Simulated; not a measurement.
# As (puckered monolayer type, one sheet): Wannier functions and tight-binding models, part 4 of 4

Where do the localised orbitals of As (puckered monolayer type, one sheet) sit, how far are they spread, and how do the settings change that? The runs, in order: PBE, valence s p on half of the atoms, 4×4×1; PBE, valence s p on half of the atoms, 2×4×1; PBE, valence s p on half of the atoms, 6×6×1; PBE, all s p, disentangled, 4×4×1; r2SCAN, valence s p on half of the atoms, 4×4×1; r2SCAN, all s p, disentangled, 4×4×1; PBE with spin-orbit coupling, valence s p on half of the atoms, 4×4×1; PBE with spin-orbit coupling, all s p, disentangled, 4×4×1 (level, trial orbitals, Wannier mesh).

Plane waves, PAW; one sheet in a cell with vacuum, so ε is a mean over the cell's height. Earlier steps stand in the parts before.

### 8 PBE with spin-orbit coupling, valence s p on half of the atoms, 4×4×1

File input.yaml:

```yaml
crystal:
  lattice:
    - [4.8073445447, 0.0, 0.0]
    - [0.0, 3.6338992125, 0.0]
    - [0.0, 0.0, 28.2703730404]
  atoms:
    - { symbol: As, position: [0.0760356201, 0.0, 0.3777315117] }
    - { symbol: As, position: [0.4239643799, 0.5, 0.3777315117] }
    - { symbol: As, position: [0.5760356201, 0.5, 0.2943501751] }
    - { symbol: As, position: [0.9239643799, 0.0, 0.2943501751] }
  periodic: [true, true, false]
kpoints:
  mp_grid: { grid: [4, 6, 1] }
  band_path:
    path: [[0, 0, 0], [0.5, 0, 0], [0.5, 0.5, 0], [0, 0.5, 0], [0, 0, 0]]
    npoints: 10
hamiltonian:
  xc: pbe
scf:
  occupations: { method: fixed }
  n_extra_bands: 6
magnetization:
  noncollinear: true
  spin_orbit: true
output:
  forces: false
  stress: false
  eigenvalues: true
  wannier:
    kmesh: [4, 4, 1]
    projections:
      - { site: 0, l: s, shell: 4 }
      - { site: 0, l: p, shell: 4 }
      - { site: 2, l: s, shell: 4 }
      - { site: 2, l: p, shell: 4 }
    minimise: true
    write_hr: true
    conv_tol: 1.0e-08
    max_iter: 3000
```

Log:

```text
scf.n_extra_bands = 6 over 60 filled bands (N_el = 60.0): the run solves 66 bands
Engine: dft, x86_64-unknown-linux-gnu
Pseudopotentials: kind: paw_fr
Pseudopotential: As, paw_fr, valence charge 15, recommended cutoff 420 eV (normal), As.paw#standard-fr
Functional definition: PBE
  parameter kappa = 0.804
  parameter beta = 0.06672455060314922
  exchange = pbe_x(kappa = kappa, mu = beta*pi^2/3)
  correlation = pbe_c(beta = beta)
non-collinear run that drives no moment, with spin-orbit: no starting moment large enough to seed its density (crystal.atoms[].spin), no starting occupations that ask for one, no magnetisation constraint and no magnetic field, so the semilocal B_xc is pinned to zero
Crystal: 4 atoms, lattice volume = 493.867 Å³
Basis set: ecut = 420 eV, 9579 PW (Γ)
Bands: 66, of which v1, the nominal top of the filled ones, is band 60 counted from 1 (59 counted from 0)
Symmetry: 8 space group operations + 8 with time reversal
Magnetic group: BNS 53.322 (UNI 420), of the structure as read, at distance tolerance 7.9e-5 Å
k-points: 12 of 24
Projection manifold: j_resolved (fully-relativistic pseudo-atomic orbitals)
Non-local potential: As, projectors of the file, l = 0: 2, l = 1: 4, l = 2: 6, l = 3: 2
PAW form: soft (Blöchl's): semilocal exchange-correlation on the pseudo side does not see the compensation charge
PAW one-centre angular grid: As, 590 points (default); XC on 64 Gauss nodes
Initial density: superposition of atomic densities (neutral atoms: chi_scale 0, normalization atom)
Initial wavefunctions: pseudopotential atomic-orbital guess
Functional: x = pbe(κ = 0.804, μ = 0.2195149727645171), c = pbe(β = 0.06672455060314922)
iter 1 solved again at ethr=9.61e-4 eV; its pass at ethr=3.10e-3 eV (dr2=5.77e-1 eV) is discarded
SCF iter   1: F=—  HF=-19424.959350 eV  |F-HF|=—  |Δ(HF+E_count)|=         —  Δρ=1.22e-2  dr2=5.80e-1  dr2_m=0.00e0 (ungated)  ethr=9.61e-4  |M|=0.00e0 ∫|m|=0.00e0 μB  |m|>n=0.0e0 m-floor=0.0e0 τ_xc=0.0e0  β_m=0.30  ⟨swp⟩=2.1  Hψ=2272  notcnv=0  defer=24
preconditioner: auto → Resta (q_TF=auto, 1.920 Å⁻¹)  ε∞=1.8  [insulator: Δε(μ)=1.042 eV  Ē_g=8.110 eV  n_scr=56 (ndim 8)  ℏωp=7.5 eV  f_vac=0.764  ε∞_Penn≈1.8  vacuum switching on, ρ_ref=4.8e-3 e/Å³]
spin=Noncollinear: Resta preconditioning applied to the charge; magnetization (m_x, m_y, m_z) channels mix plain (no charge-response kernel on spin).
SCF iter   2: F=—  HF=-19424.910958 eV  |F-HF|=—  |Δ(HF+E_count)|=   4.84e-2  Δρ=8.72e-3  dr2=2.92e-1  dr2_m=0.00e0 (ungated)  ethr=9.61e-4  |M|=0.00e0 ∫|m|=0.00e0 μB  |m|>n=0.0e0 m-floor=0.0e0 τ_xc=0.0e0  β_m=0.65  ⟨swp⟩=1.9  Hψ=438  notcnv=0  defer=24
SCF iter   3: F=—  HF=-19424.873744 eV  |F-HF|=—  |Δ(HF+E_count)|=   3.72e-2  Δρ=6.04e-4  dr2=8.87e-4  dr2_m=0.00e0 (ungated)  ethr=4.87e-4  |M|=0.00e0 ∫|m|=0.00e0 μB  |m|>n=0.0e0 m-floor=0.0e0 τ_xc=0.0e0  β_m=0.66  ⟨swp⟩=3.8  Hψ=563  notcnv=0  defer=24
SCF iter   4: F=—  HF=-19424.873551 eV  |F-HF|=—  |Δ(HF+E_count)|=   1.93e-4  Δρ=2.34e-4  dr2=2.18e-4  dr2_m=0.00e0 (ungated)  ethr=1.48e-6  |M|=0.00e0 ∫|m|=0.00e0 μB  |m|>n=0.0e0 m-floor=0.0e0 τ_xc=0.0e0  β_m=0.74  ⟨swp⟩=3.6  Hψ=932  notcnv=0  defer=24
SCF iter   5: F=—  HF=-19424.873606 eV  |F-HF|=—  |Δ(HF+E_count)|=   5.57e-5  Δρ=4.72e-5  dr2=2.45e-5  dr2_m=0.00e0 (ungated)  ethr=3.64e-7  |M|=0.00e0 ∫|m|=0.00e0 μB  |m|>n=0.0e0 m-floor=0.0e0 τ_xc=0.0e0  β_m=0.72  ⟨swp⟩=4.0  Hψ=881  notcnv=0  defer=24
SCF iter   6: F=—  HF=-19424.873728 eV  |F-HF|=—  |Δ(HF+E_count)|=   1.22e-4  Δρ=1.57e-5  dr2=1.30e-6  dr2_m=0.00e0 (ungated)  ethr=4.08e-8  |M|=0.00e0 ∫|m|=0.00e0 μB  |m|>n=0.0e0 m-floor=0.0e0 τ_xc=0.0e0  β_m=0.75  ⟨swp⟩=3.1  Hψ=582  notcnv=0  defer=24
SCF iter   7: F=-19424.873729 eV  HF=-19424.873729 eV  |F-HF|=6.28e-8  |Δ(HF+E_count)|=   7.24e-7  Δρ=4.10e-6  dr2=6.84e-8  dr2_m=0.00e0 (ungated)  ethr=1.67e-10  |M|=0.00e0 ∫|m|=0.00e0 μB  |m|>n=0.0e0 m-floor=0.0e0 τ_xc=0.0e0  ⟨swp⟩=17.8  Hψ=2282  notcnv=0
SCF 1 converged in 7 iterations: F = -19424.873729 eV  dr2 = 6.84e-8
NSCF: frozen V_eff on 41 k-points
NSCF: frozen V_eff on 12 k-points
the Wannier pass solved 12 of the 16 points of its mesh, and has the states at the others by symmetry: states obtained by the crystal's operations at points that were solved too leave a residual of 5.71e-13 eV (read by the count's bands and the next), within 3.33e-5 eV
SCF converged after 7 iterations
Magnetization: |M| = 0.0000 μB,  M = (+0.0000, +0.0000, +0.0000) μB
Absolute magnetization: 0.0000 μB (∫|m|)
  site 0: m = (+0.0000, +0.0000, +0.0000) μB, |m| = 0.0000 μB  (R = 1.02 Å)
  site 1: m = (+0.0000, +0.0000, +0.0000) μB, |m| = 0.0000 μB  (R = 1.02 Å)
  site 2: m = (+0.0000, +0.0000, +0.0000) μB, |m| = 0.0000 μB  (R = 1.02 Å)
  site 3: m = (+0.0000, +0.0000, +0.0000) μB, |m| = 0.0000 μB  (R = 1.02 Å)
Free energy (F): -19424.873729 eV
Harris-Foulkes:  -19424.873729 eV  (|F-HF|=6.28e-8)
Internal energy: -19424.873729 eV  (E = F + TS)
E sigma→0 (E₀):  -19424.873729 eV
Fermi energy:    -4.703477 eV
--- Per-component energies (eV) ---
  E_band       = -1818.523279
  E_kinetic    = 409.782751
  E_local      = -111967.712462  (includes V_loc(G=0)·N_el)
  E_nonlocal   = -2681.359525
  E_hartree    = 55903.013877
  E_xc         = -315.996765
  E_vxc        = -315.406871  (∫ρ·V_xc dr)
  E_paw        = -7340.408456  (= ΣΔE_a)
  E_vpaw       = 930.159484  (= ΣTr[D̂ρ^β])
  E_aug_tail   = 0.000026  (compensation charges beyond the density's cutoff)
  E_ewald      = 46567.806825
  E_smearing   = -0.000000  (= −TS)
  E_closure    = -0.000000  (closes the sum)
  Σ components = -19424.873729   (vs F -19424.873729, Δ=0.00e0)
--- Band table (eV; the first three rows and the last of 12) ---
  k-point 0: bands = ["-40.7191", "-40.7191", "-40.7146", "-40.7146", "-40.6990", "-40.6990", "-40.6865", "-40.6865", "-40.6510", "-40.6510", "-40.6428", "-40.6428", "-40.6380", "-40.6380", "-40.6357", "-40.6357", "-40.0151", "-40.0151", "-40.0150", "-40.0150", "-39.9674", "-39.9674", "-39.9616", "-39.9616", "-39.9564", "-39.9564", "-39.9456", "-39.9456", "-39.9359", "-39.9359", "-39.9162", "-39.9162", "-39.9033", "-39.9033", "-39.8927", "-39.8927", "-39.8846", "-39.8846", "-39.8799", "-39.8799", "-18.7891", "-18.7891", "-16.6740", "-16.6740", "-13.9655", "-13.9655", "-10.7448", "-10.7448", "-9.3556", "-9.3556", "-8.4121", "-8.4121", "-7.3430", "-7.3430", "-6.1928", "-6.1928", "-5.7746", "-5.7746", "-4.7035", "-4.7035", "-3.8064", "-3.8064", "-2.6056", "-2.6056", "-2.1581", "-2.1581"]
  k-point 1: bands = ["-40.7193", "-40.7193", "-40.7101", "-40.7101", "-40.7011", "-40.7011", "-40.6859", "-40.6859", "-40.6518", "-40.6518", "-40.6455", "-40.6455", "-40.6363", "-40.6363", "-40.6334", "-40.6334", "-40.0140", "-40.0140", "-40.0108", "-40.0108", "-39.9701", "-39.9701", "-39.9656", "-39.9656", "-39.9586", "-39.9586", "-39.9421", "-39.9421", "-39.9339", "-39.9339", "-39.9160", "-39.9160", "-39.9032", "-39.9032", "-39.8933", "-39.8933", "-39.8870", "-39.8870", "-39.8808", "-39.8808", "-18.5178", "-18.5178", "-16.3844", "-16.3844", "-14.2293", "-14.2293", "-11.1599", "-11.1599", "-9.1281", "-9.1281", "-8.2911", "-8.2911", "-8.1267", "-8.1267", "-6.7262", "-6.7262", "-6.0456", "-6.0456", "-4.9015", "-4.9015", "-3.5551", "-3.5551", "-2.6924", "-2.6924", "-1.2444", "-1.2444"]
  k-point 2: bands = ["-40.7168", "-40.7168", "-40.7067", "-40.7067", "-40.7004", "-40.7004", "-40.6867", "-40.6867", "-40.6527", "-40.6527", "-40.6495", "-40.6495", "-40.6331", "-40.6331", "-40.6308", "-40.6308", "-40.0080", "-40.0080", "-40.0025", "-40.0025", "-39.9795", "-39.9795", "-39.9736", "-39.9736", "-39.9573", "-39.9573", "-39.9409", "-39.9409", "-39.9303", "-39.9303", "-39.9148", "-39.9148", "-39.9013", "-39.9013", "-39.8943", "-39.8943", "-39.8920", "-39.8920", "-39.8839", "-39.8839", "-17.7277", "-17.7277", "-15.5299", "-15.5299", "-15.1651", "-15.1651", "-12.5122", "-12.5122", "-8.8329", "-8.8329", "-8.5628", "-8.5628", "-7.5391", "-7.5391", "-7.1326", "-7.1326", "-6.2621", "-6.2621", "-5.5870", "-5.5870", "-3.6002", "-3.6002", "-3.0605", "-3.0605", "-2.4635", "-2.4635"]
  k-point 11: bands = ["-40.7169", "-40.7169", "-40.7053", "-40.7053", "-40.6943", "-40.6943", "-40.6915", "-40.6915", "-40.6591", "-40.6591", "-40.6431", "-40.6431", "-40.6346", "-40.6346", "-40.6291", "-40.6291", "-39.9972", "-39.9972", "-39.9968", "-39.9968", "-39.9939", "-39.9939", "-39.9824", "-39.9824", "-39.9453", "-39.9453", "-39.9389", "-39.9389", "-39.9367", "-39.9367", "-39.9189", "-39.9189", "-39.8961", "-39.8961", "-39.8949", "-39.8949", "-39.8909", "-39.8909", "-39.8876", "-39.8876", "-16.2884", "-16.2884", "-16.2749", "-16.2749", "-14.2437", "-14.2437", "-14.2327", "-14.2327", "-9.2065", "-9.2065", "-9.1616", "-9.1616", "-8.6977", "-8.6977", "-8.5856", "-8.5856", "-5.9802", "-5.9802", "-5.8621", "-5.8621", "-2.1506", "-2.1506", "-2.0605", "-2.0605", "-0.5123", "-0.5123"]
Wannier search: line search 1 of at most 3000: gauge-dependent spread (as the search counts it) 8.8302927 Å², largest recent change 5.5e0 Å² and fall left 1.9e-1 Å² against conv_tol 1.0e-8 Å², 0 stops escaped
```

Run time: 11 s. Hardware: 1 × NVIDIA H100 80GB HBM3 with 2 threads of AMD EPYC 7R13 (Zen 3), shared host; peak host memory 2.1 GiB.

wannier.win names the bands that the functions span: combinations of 41-60 (counted from 1; 60 are filled). Combinations are drawn from entangled bands, so such a model needn't follow any one band.

The head of wannier.spreads.toml:

```toml
omega_i_ang2 = 31.103634704591627
omega_d_ang2 = 0.09730651060950515
omega_od_ang2 = 2.61279915849426
omega_total_ang2 = 33.813740373695396
least_projectability = 0.5292885542387231
b_vectors_match_mmn = true
n_iter = 29
converged = true
rejected_fitted_steps = 0
```

The functions (centres in Å, on-site energies from the top of the filled bands):

```csv
n,x,y,z,spread (Å²),on-site (eV),nearest atoms,distance (Å)
1,0.013,0.000,10.923,2.188,-5.681,As1,0.43
2,0.013,0.000,10.923,2.188,-5.681,As1,0.43
3,0.141,0.000,9.564,2.067,-6.524,As1,1.14
4,0.141,0.000,9.564,2.067,-6.524,As1,1.14
5,1.165,0.846,10.628,2.099,-6.396,As1,1.17
6,1.165,0.846,10.628,2.099,-6.396,As1,1.17
7,1.165,-0.846,10.628,2.099,-6.396,As1,1.17
8,1.165,-0.846,10.628,2.099,-6.396,As1,1.17
9,2.416,1.817,8.077,2.188,-5.681,As3,0.43
10,2.416,1.817,8.077,2.188,-5.681,As3,0.43
11,2.545,1.817,9.436,2.067,-6.524,As3,1.14
12,2.545,1.817,9.436,2.067,-6.524,As3,1.14
13,3.569,2.663,8.372,2.099,-6.396,As3,1.17
14,3.569,2.663,8.372,2.099,-6.396,As3,1.17
15,3.569,0.971,8.372,2.099,-6.396,As3,1.17
16,3.569,0.971,8.372,2.099,-6.396,As3,1.17
```

Along the path each interpolated band stays within 0.70, 0.70, 0.72, 0.72, 2.33, 2.33, 2.34, 2.35, 0.48, 0.48, 0.37, 0.37 and so on, 0.66 at most for the rest, eV of the nearest computed level, from the lowest band up.

Misses of an eV or more mean that the model does not follow those bands.

### 9 PBE with spin-orbit coupling, all s p, disentangled, 4×4×1

input.yaml, as its differences from that of step 8:

```diff
@@ -20,3 +20,3 @@
   occupations: { method: fixed }
-  n_extra_bands: 6
+  n_extra_bands: 32
 magnetization:
@@ -30,7 +30,3 @@
     kmesh: [4, 4, 1]
-    projections:
-      - { site: 0, l: s, shell: 4 }
-      - { site: 0, l: p, shell: 4 }
-      - { site: 2, l: s, shell: 4 }
-      - { site: 2, l: p, shell: 4 }
+    projections: [{ species: As, l: s, shell: 4 }, { species: As, l: p, shell: 4 }]
     minimise: true
@@ -39 +35,2 @@
     max_iter: 3000
+    disentanglement: { window: [-30.7, 12.19], frozen_window: [-12.7, -2.31] }
```

Log (excerpt; [...] marks lines left out):

```text
scf.n_extra_bands = 32 over 60 filled bands (N_el = 60.0): the run solves 92 bands
[...]
Pseudopotentials: kind: paw_fr
Pseudopotential: As, paw_fr, valence charge 15, recommended cutoff 420 eV (normal), As.paw#standard-fr
Functional definition: PBE
[...]
non-collinear run that drives no moment, with spin-orbit: no starting moment large enough to seed its density (crystal.atoms[].spin), no starting occupations that ask for one, no magnetisation constraint and no magnetic field, so the semilocal B_xc is pinned to zero
Crystal: 4 atoms, lattice volume = 493.867 Å³
[...]
Fermi energy:    -4.703216 eV
[...]
--- Band table (eV; the first three rows and the last of 12) ---
[...]
  ° read free of the cell's end (the report's vacuum.weakly_bound_levels)
Wannier search: line search 1 of at most 3000: gauge-dependent spread (as the search counts it) 18.5230308 Å², largest recent change 4.2e0 Å² and fall left 2.3e-2 Å² against conv_tol 1.0e-8 Å², 0 stops escaped
WARN: <dir> by an estimate from the overlaps, the levels of the selected subspace lie 0.029 eV from the frozen bands on average, midway between mesh points. Up to 0.02 eV counts as a good interpolation. More projections, another frozen window or a finer output.wannier.kmesh can bring them closer
```

Wall time 48 s (1 × NVIDIA H100 80GB HBM3 with 2 threads of AMD EPYC 7R13 (Zen 3), shared host); peak host memory 2.4 GiB.

The windows are typed on the program's own energy scale, on which the last band filled by count tops at -4.70 eV.

The head of wannier.spreads.toml:

```toml
omega_i_ang2 = 42.58831427672317
omega_d_ang2 = 0.0938074857850871
omega_od_ang2 = 7.886121893075511
omega_total_ang2 = 50.568243655583764
least_projectability = 0.7127717707196409
b_vectors_match_mmn = true
n_iter = 41
converged = true
rejected_fitted_steps = 0
dis_converged = true
dis_n_iter = 209
dis_n_moved = 0
dis_level_miss = 0.028547805965399943
```

The functions (centres in Å, on-site energies from the top of the filled bands):

```csv
n,x,y,z,spread (Å²),on-site (eV),nearest atoms,distance (Å)
1,0.811,0.000,10.328,1.608,-3.114,As1,0.57
2,0.811,0.000,10.328,1.608,-3.114,As1,0.57
3,1.592,1.817,10.328,1.608,-3.114,As2,0.57
4,1.592,1.817,10.328,1.608,-3.114,As2,0.57
5,3.215,1.817,8.672,1.608,-3.114,As3,0.57
6,3.215,1.817,8.672,1.608,-3.114,As3,0.57
7,3.996,0.000,8.672,1.608,-3.114,As4,0.57
8,3.996,0.000,8.672,1.608,-3.114,As4,0.57
9,0.542,0.000,11.303,1.610,-2.070,As1,0.65
10,0.542,0.000,11.303,1.610,-2.070,As1,0.65
11,0.001,-0.530,10.578,1.552,-2.036,As1,0.65
12,0.001,-0.530,10.578,1.552,-2.036,As1,0.65
13,0.001,0.530,10.578,1.552,-2.036,As1,0.65
14,0.001,0.530,10.578,1.552,-2.036,As1,0.65
15,1.862,1.817,11.303,1.610,-2.070,As2,0.65
16,1.862,1.817,11.303,1.610,-2.070,As2,0.65
17,2.403,2.347,10.578,1.552,-2.036,As2,0.65
18,2.403,2.347,10.578,1.552,-2.036,As2,0.65
19,2.403,1.287,10.578,1.552,-2.036,As2,0.65
20,2.403,1.287,10.578,1.552,-2.036,As2,0.65
21,2.945,1.817,7.697,1.610,-2.070,As3,0.65
22,2.945,1.817,7.697,1.610,-2.070,As3,0.65
23,2.404,2.347,8.422,1.552,-2.036,As3,0.65
24,2.404,2.347,8.422,1.552,-2.036,As3,0.65
```
(8 more functions)

Along the path each interpolated band stays within 0.24, 0.24, 0.10, 0.10, 0.04, 0.04, 0.02, 0.02, 0.17, 0.17, 0.14, 0.14 and so on, 0.54 at most for the rest, eV of the nearest computed level, from the lowest band up; bands outside the frozen window needn't match, and between the mesh's points a coarse mesh lets the others stray too.

### 10 All runs side by side

```csv
run,functions,total spread (Å²),invariant part (Å²),mean spread (Å²),largest miss of a band (eV),time
"PBE, valence s p on half of the atoms, 4×4×1",8,16.876,15.532,2.110,2.34,19 s
"PBE, valence s p on half of the atoms, 2×4×1",8,15.345,13.903,1.918,2.34,18 s
"PBE, valence s p on half of the atoms, 6×6×1",8,17.939,16.686,2.242,2.36,19 s
"PBE, all s p, disentangled, 4×4×1",16,25.313,21.318,1.582,0.54,49 s
"r2SCAN, valence s p on half of the atoms, 4×4×1",8,16.407,15.132,2.051,2.34,24 s
"r2SCAN, all s p, disentangled, 4×4×1",16,24.849,20.901,1.553,0.55,30 s
"PBE with spin-orbit coupling, valence s p on half of the atoms, 4×4×1",16,33.814,31.104,2.113,2.35,11 s
"PBE with spin-orbit coupling, all s p, disentangled, 4×4×1",32,50.568,42.588,1.580,0.54,48 s
```

### 11 Outcome

This closing draws on all 4 parts.

```
                                                                           quantity                                 value
                         total spread, PBE, valence s p on half of the atoms, 4×4×1             16.88 Å² over 8 functions
                         total spread, PBE, valence s p on half of the atoms, 2×4×1             15.34 Å² over 8 functions
                         total spread, PBE, valence s p on half of the atoms, 6×6×1             17.94 Å² over 8 functions
                                    total spread, PBE, all s p, disentangled, 4×4×1            25.31 Å² over 16 functions
                      total spread, r2SCAN, valence s p on half of the atoms, 4×4×1             16.41 Å² over 8 functions
                                 total spread, r2SCAN, all s p, disentangled, 4×4×1            24.85 Å² over 16 functions
total spread, PBE with spin-orbit coupling, valence s p on half of the atoms, 4×4×1            33.81 Å² over 16 functions
           total spread, PBE with spin-orbit coupling, all s p, disentangled, 4×4×1            50.57 Å² over 32 functions
                                                           centres of the first set  0.43 to 1.17 Å from the nearest atom
```

**Reading.** With PBE, valence s p on half of the atoms, 4×4×1 the 8 functions move off the atoms, with a mean spread of 2.11 Å²; 92 % of the total is gauge invariant. The total spread goes from 15.34 Å² on 2×4×1 to 17.94 Å² on 6×6×1: finite differences in k understate it on coarse meshes, while the largest miss of a band goes from 2.34 to 2.36 eV. On one set and mesh the functional gives 16.88 (PBE), 16.41 (r2SCAN) Å². The disentangled models miss some band by up to 0.5 eV, which may lie outside their frozen windows.
